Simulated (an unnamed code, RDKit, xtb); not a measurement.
**C3H5ClF2Si: which of the isomers drawn lies lowest?**

Which of a sample of isomers of C3H5ClF2Si is the most stable in the gas at 298.15 K, and what are its properties? The sample is small against all isomers, and the most stable one of this formula need not be in it.

The funnel: GFN2-xTB relaxations, single points with a density functional, relaxations at r2SCAN-D4/def2-SVP, harmonic vibrations (at GFN2-xTB), and a last energy at a higher level. All values are calculated.

**1. Candidates**

Isomers were taken from a list of plausible structures; this is a sample, not all of them. That gives 8 candidates.

```csv
label,SMILES,spin
c087,C=C([SiH3])C(F)(F)Cl,singlet
c103,FC(F)/C(Cl)=C\[SiH3],singlet
c140,F/C(=C/[SiH3])[C@H](F)Cl,singlet
c192,C=C(CCl)[SiH](F)F,singlet
c220,FC/C(F)=C(\[SiH3])Cl,singlet
c480,C=C[SiH2]C(F)(F)Cl,singlet
c652,F[C@@H]1C[C@H](F)[Si@@H]1Cl,singlet
c970,FC/C=C(/Cl)[SiH2]F,singlet
```

Candidates are built by distance geometry, with a force field where one applies, in up to four conformers (letters a to d).

**2. Search with GFN2-xTB**

All 16 starts are relaxed the same way. One of them, c140a (taken from a list of plausible isomers, embedded by distance geometry and MMFF94), in full:

File start.xyz:

```xyz
12
c140a
C     -0.270153    -0.492284     0.141860
C      0.622313    -1.142075     0.843152
C     -1.733574    -0.860727    -0.082034
Cl    -1.884868    -1.635763    -1.691457
F      0.095107     0.647243    -0.403277
F     -2.210898    -1.707307     0.874213
Si     0.556908    -2.774408     1.766294
H      1.628265    -0.704023     0.924457
H     -0.291558    -2.567617     3.000367
H      1.891749    -3.206384     2.086521
H     -0.118801    -3.769719     0.861826
H     -2.359375     0.004513    -0.070308
```

Run with:

```sh
$ xtb start.xyz --gfn 2 --opt
```

What it wrote (excerpt; [...] marks lines left out):

```text
* xtb version 6.7.1
[...]
          :  # basis functions                  45          :
[...]
          :  # electrons                        42          :
[...]
          :  Hamiltonian                  GFN2-xTB          :
[...]
          :  net charge                          0          :
          :  unpaired electrons                  0          :
[...]
   *** convergence criteria satisfied after 14 iterations ***
[...]
   *** GEOMETRY OPTIMIZATION CONVERGED AFTER 13 ITERATIONS ***
[...]
   *** convergence criteria satisfied after 3 iterations ***
[...]
         ::                     SUMMARY                     ::
         :::::::::::::::::::::::::::::::::::::::::::::::::::::
         :: total energy             -24.684568950619 Eh    ::
         :: gradient norm              0.000968282120 Eh/a0 ::
         :: HOMO-LUMO gap              4.279771874028 eV    ::
         ::.................................................::
         :: SCC energy               -24.850976429265 Eh    ::
         :: -> isotropic ES            0.038654182465 Eh    ::
         :: -> anisotropic ES          0.001755709871 Eh    ::
         :: -> anisotropic XC         -0.003600369994 Eh    ::
         :: -> dispersion             -0.009294939448 Eh    ::
         :: repulsion energy           0.166407478646 Eh    ::
         :: add. restraining           0.000000000000 Eh    ::
         :: total charge              -0.000000000000 e     ::
         :::::::::::::::::::::::::::::::::::::::::::::::::::::
[...]
        21        2.0000           -0.4289539             -11.6724 (HOMO)
        22                         -0.2716752              -7.3927 (LUMO)
[...]
     #   Z          covCN         q      C6AA      α(0)
     1   6          2.794     0.142    24.896     8.174
     2   6          2.787    -0.157    32.044     9.272
     3   6          3.575     0.210    17.957     6.159
     4  17          0.948    -0.154   103.959    15.599
     5   9          0.787    -0.222    11.464     3.999
     6   9          0.811    -0.207    11.305     3.972
     7  14          3.649     0.454    98.673    19.046
     8   1          0.926     0.066     2.128     2.281
     9   1          0.919    -0.069     4.578     3.346
    10   1          0.918    -0.087     5.120     3.539
    11   1          0.919    -0.071     4.653     3.374
    12   1          0.924     0.094     1.838     2.120
[...]
     #   Z sym  total        # sym  WBO       # sym  WBO       # sym  WBO
 ---------------------------------------------------------------------------
     1   6      3.879 --     2      1.885     3      0.997     5      0.946
     2   6      3.939 --     1      1.885     8      0.969     7      0.857
     3   6      3.880 --     1      0.997     6      0.966    12      0.955
                             4      0.924
     4  17      1.037 --     3      0.924
     5   9      1.095 --     1      0.946
     6   9      1.078 --     3      0.966
     7  14      3.609 --    11      0.901    10      0.900     9      0.898
                             2      0.857
     8   1      0.996 --     2      0.969
     9   1      0.995 --     7      0.898
    10   1      0.992 --     7      0.900
    11   1      0.995 --     7      0.901
[...]
molecular dipole:
                 x           y           z       tot (Debye)
 q only:        0.380      -0.387       0.679
   full:        0.257      -0.139       0.401       1.261
molecular quadrupole (traceless):
[...]
          | TOTAL ENERGY              -24.684568950619 Eh   |
          | GRADIENT NORM               0.000968282120 Eh/α |
          | HOMO-LUMO GAP               4.279771874028 eV   |
           -------------------------------------------------
[...]
```

**3. Distinct minima at GFN2-xTB**

16 of the 16 relaxations converged. 16 distinct structures remain:

```csv
label,start,SMILES after,spin,energy (kcal/mol)
c192a,drawn,C=C(CCl)[SiH](F)F,singlet,0.0
c192b,drawn,C=C(CCl)[SiH](F)F,singlet,1.2
c970a,drawn,FC/C=C(/Cl)[SiH2]F,singlet,34.4
c970b,drawn,FC/C=C(/Cl)[SiH2]F,singlet,35.2
c970d,drawn,FC/C=C(/Cl)[SiH2]F,singlet,35.6
c970c,drawn,FC/C=C(/Cl)[SiH2]F,singlet,35.7
c652a,drawn,F[C@@H]1C[C@H](F)[Si@@H]1Cl,singlet,51.9
c103a,drawn,FC(F)/C(Cl)=C\[SiH3],singlet,74.7
c220a,drawn,FC/C(F)=C(\[SiH3])Cl,singlet,76.1
c087a,drawn,C=C([SiH3])C(F)(F)Cl,singlet,76.9
c103b,drawn,FC(F)/C(Cl)=C\[SiH3],singlet,77.7
c087b,drawn,C=C([SiH3])C(F)(F)Cl,singlet,77.7
c140a,drawn,F/C(=C/[SiH3])[C@H](F)Cl,singlet,79.6
c140b,drawn,F/C(=C/[SiH3])[C@H](F)Cl,singlet,83.4
c480b,drawn,C=C[SiH2]C(F)(F)Cl,singlet,89.6
c480a,drawn,C=C[SiH2]C(F)(F)Cl,singlet,90.0
```

**4. Single points on the low minima**

A choice of the minima (the low ones first, few conformers of a pattern, up to a cap) and the lowest that fell apart get a single point at r2SCAN-D4/def2-SVP on the tight-binding geometry, and one at HF/STO-3G for comparison. The lowest singlets are also tried as triplets at the same geometry (label ending in t). The first, c192a:

File input.yaml:

```yaml
crystal:
  periodic: [false, false, false]
  atoms:
    - {symbol: C, position_ang: [-2.053648, 0.651637, -1.177121]}
    - {symbol: C, position_ang: [-0.902603, 0.014800, -0.988834]}
    - {symbol: C, position_ang: [-0.642112, -0.723519, 0.285202]}
    - {symbol: Cl, position_ang: [0.701929, 0.071764, 1.163434]}
    - {symbol: F, position_ang: [0.903440, -1.488776, -2.558013]}
    - {symbol: F, position_ang: [-0.117635, 0.506130, -3.659478]}
    - {symbol: Si, position_ang: [0.487651, 0.027893, -2.258708]}
    - {symbol: H, position_ang: [-2.841608, 0.643069, -0.439678]}
    - {symbol: H, position_ang: [-2.254679, 1.192766, -2.085452]}
    - {symbol: H, position_ang: [-1.505195, -0.717802, 0.949473]}
    - {symbol: H, position_ang: [-0.316322, -1.745792, 0.096307]}
    - {symbol: H, position_ang: [1.685237, 0.782454, -1.992944]}
basis:
  gaussian: {orbitals: def2-SVP}
hamiltonian: {xc: {name: r2SCAN}, dispersion: d4}
scf: {lower_state_search: off}
```

Run with:

```sh
$ dft run input.yaml --threads 4 --pin off --max-ram 7830MiB --events-out events.jsonl --progress --plain --runs-dir runs
```

What it wrote (excerpt; [...] marks lines left out):

```text
Warning: RAYON_NUM_THREADS=4 ignored (pool sized by the plan → 4); use --threads N
Functional definition: r2SCAN
  name "r2SCAN"
[...]
1451 factors; their error is unknown
[...]
mean field -29010.52556784 eV, -1066.1171505775 hartree, gradient 6.7e-6 eV, S^2 0.000000; 0 other end points of the search recorded, 0 dependent functions left out
reference -29010.52557730 eV, -1066.1171509251 hartree; 36, 36 occupied and 95, 95 virtual orbitals, 1451 factors
Total energy: -29010.60936127 eV, -1066.1202299294 hartree
Checks for a lower state left out: stability, starts, cluster_reference, orbital_swaps, neighbouring_geometries, increment
```

It took 1.9 s on 4 threads of Arm Neoverse V1, shared host; peak memory 0.18 GiB.

Relative energies in kcal/mol, each column from its lowest structure that stays in one piece:

```csv
label,SMILES,spin,GFN2-xTB,HF/STO-3G,r2SCAN-D4/def2-SVP
c192a,C=C(CCl)[SiH](F)F,singlet,0.0,0.0,0.0
c192b,C=C(CCl)[SiH](F)F,singlet,1.2,1.2,0.0
c970a,FC/C=C(/Cl)[SiH2]F,singlet,34.4,20.3,47.9
c970b,FC/C=C(/Cl)[SiH2]F,singlet,35.2,20.5,49.3
c192at,C=C(CCl)[SiH](F)F,triplet,–,–,91.9
c970at,FC/C=C(/Cl)[SiH2]F,triplet,–,–,133.8
```

**5. Relaxing the best candidates**

3 candidates are relaxed at r2SCAN-D4/def2-SVP (chosen among the lowest in one piece, one conformer a pattern, with other spins of them). The first, c192a:

input.yaml, as its differences from that of step 4:

```diff
@@ -16,4 +16,10 @@
 basis:
-  gaussian: {orbitals: def2-SVP}
-hamiltonian: {xc: {name: r2SCAN}, dispersion: d4}
-scf: {lower_state_search: off}
+  gaussian:
+    orbitals: def2-SVP
+hamiltonian:
+  xc: r2scan
+  dispersion: d4
+scf:
+  lower_state_search: off
+relax:
+  f_tol: 0.006
```

Run with:

```sh
$ dft run input.yaml --threads 4 --pin off --max-ram 7830MiB --events-out events.jsonl --progress --plain --runs-dir runs
```

What it wrote (excerpt; [...] marks lines left out):

```text
Warning: RAYON_NUM_THREADS=4 ignored (pool sized by the plan → 4); use --threads N
[...]
[... 2 set-up lines as earlier in the session ...]
[...]
1451 factors; their error is unknown
[...]
mean field -29010.52556717 eV, -1066.1171505529 hartree, gradient 8.6e-6 eV, S^2 0.000000; 0 other end points of the search recorded, 0 dependent functions left out
[...]
reference -29010.52557663 eV, -1066.1171509005 hartree; 36, 36 occupied and 95, 95 virtual orbitals, 1451 factors
relax step   1: F+E_penalty+E_count = -29010.60935114 eV  Δ(F+E_penalty+E_count) = +0.000e0 eV  max|allowed force component| = 1.018e0 eV/Å  Δτ_max = 0.0000 Å  (19 SCF iters, accepted)
[...]
relax step   4: F+E_penalty+E_count = -29010.72633548 eV  Δ(F+E_penalty+E_count) = -1.590e-3 eV  max|allowed force component| = 1.156e-1 eV/Å  Δτ_max = 0.0509 Å  (20 SCF iters, accepted)
[...]
Atom 3 at     0.912812    -0.196829     1.063239 Å, force     0.000477    -0.000184     0.000317 eV/Å
Atom 4 at     1.030290    -1.451267    -2.426449 Å, force     0.000297    -0.000102     0.000050 eV/Å
Atom 5 at    -0.204588     0.509694    -3.642254 Å, force    -0.000122    -0.000056     0.000011 eV/Å
Atom 6 at     0.475391     0.057772    -2.243126 Å, force     0.000649    -0.000042    -0.000289 eV/Å
Atom 7 at    -2.877160     0.641551    -0.505294 Å, force     0.000136    -0.001390    -0.000766 eV/Å
Atom 8 at    -2.233567     1.132282    -2.189716 Å, force     0.000784    -0.000270     0.001052 eV/Å
Atom 9 at    -1.447799    -0.556491     1.046999 Å, force    -0.001021    -0.000381     0.000410 eV/Å
Atom 10 at    -0.540931    -1.804065     0.126748 Å, force    -0.000299    -0.001108     0.000500 eV/Å
Atom 11 at     1.622216     0.953402    -1.998658 Å, force    -0.000697    -0.000477     0.000124 eV/Å
Dipole moment:    -0.449725     0.081622     0.223508 e Å
Checks for a lower state left out: stability, starts, cluster_reference, orbital_swaps, neighbouring_geometries, increment
```

It took 26 s on 4 threads of Arm Neoverse V1, shared host; peak memory 0.19 GiB.

Energy change by step (eV): 0.0000, -0.0917, -0.1154, -0.1170, -0.1209, -0.1216, -0.1221, -0.1223, -0.1223, -0.1223, -0.1224, -0.1224.

After the run. Bond lengths: C1–C2 1.345 Å, C2–C3 1.497 Å, C3–Cl4 1.817 Å, C2–Si7 1.863 Å, F5–Si7 1.618 Å, F6–Si7 1.620 Å, C1–H8 1.098 Å, C1–H9 1.095 Å, C3–H10 1.100 Å, C3–H11 1.101 Å, Si7–H12 1.476 Å. Some angles: C1–C2–C3 121.8°, C1–C2–Si7 119.6°, C3–C2–Si7 118.6°, C2–C3–Cl4 110.2°, C2–Si7–F5 108.0°, C2–Si7–F6 106.8°, F5–Si7–F6 107.8°, C2–C1–H8 121.8°, C2–C1–H9 121.3°, C2–C3–H10 112.7°.

**6. After refinement**

```csv
label,spin,r2SCAN-D4/def2-SVP (kcal/mol),"r2SCAN-D4/def2-SVP, relaxed (kcal/mol)",time
c192a,singlet,0.0,0.0,26 s
c970a,singlet,47.9,48.6,14 s
c192at,triplet,91.9,52.4,2.4 min
```

c192a: Bond lengths: C1–C2 1.345 Å, C2–C3 1.497 Å, C3–Cl4 1.817 Å, C2–Si7 1.863 Å, F5–Si7 1.618 Å, F6–Si7 1.620 Å, C1–H8 1.098 Å, C1–H9 1.095 Å, C3–H10 1.100 Å, C3–H11 1.101 Å, Si7–H12 1.476 Å. Some angles: C1–C2–C3 121.8°, C1–C2–Si7 119.6°, C3–C2–Si7 118.6°, C2–C3–Cl4 110.2°, C2–Si7–F5 108.0°, C2–Si7–F6 106.8°, F5–Si7–F6 107.8°, C2–C1–H8 121.8°, C2–C1–H9 121.3°, C2–C3–H10 112.7°.

c970a: Bond lengths: C1–C2 1.488 Å, C2–C3 1.344 Å, C3–Cl4 1.753 Å, C1–F5 1.390 Å, C3–Si7 1.897 Å, F6–Si7 1.628 Å, C1–H8 1.106 Å, C1–H9 1.106 Å, C2–H10 1.097 Å, Si7–H11 1.483 Å, Si7–H12 1.483 Å. Some angles: C1–C2–C3 123.2°, C2–C1–F5 110.6°, C2–C3–Cl4 118.5°, C2–C3–Si7 127.2°, Cl4–C3–Si7 114.3°, C3–Si7–F6 105.3°, C1–C2–H10 116.1°, C3–C2–H10 120.6°, C2–C1–H8 111.2°, C2–C1–H9 111.2°.

c192at: Bond lengths: C1–C2 1.453 Å, C2–C3 1.489 Å, C3–Cl4 1.842 Å, C2–Si7 1.853 Å, F5–Si7 1.619 Å, F6–Si7 1.617 Å, C1–H8 1.097 Å, C1–H9 1.097 Å, C3–H10 1.099 Å, C3–H11 1.098 Å, Si7–H12 1.479 Å. Some angles: C1–C2–C3 121.0°, C1–C2–Si7 118.9°, C3–C2–Si7 119.3°, C2–C3–Cl4 108.1°, C2–Si7–F5 107.6°, C2–Si7–F6 109.5°, F5–Si7–F6 107.3°, C2–C1–H8 121.2°, C2–C1–H9 121.3°, C2–C3–H10 113.0°.

(Continued in part 2 of 2.)
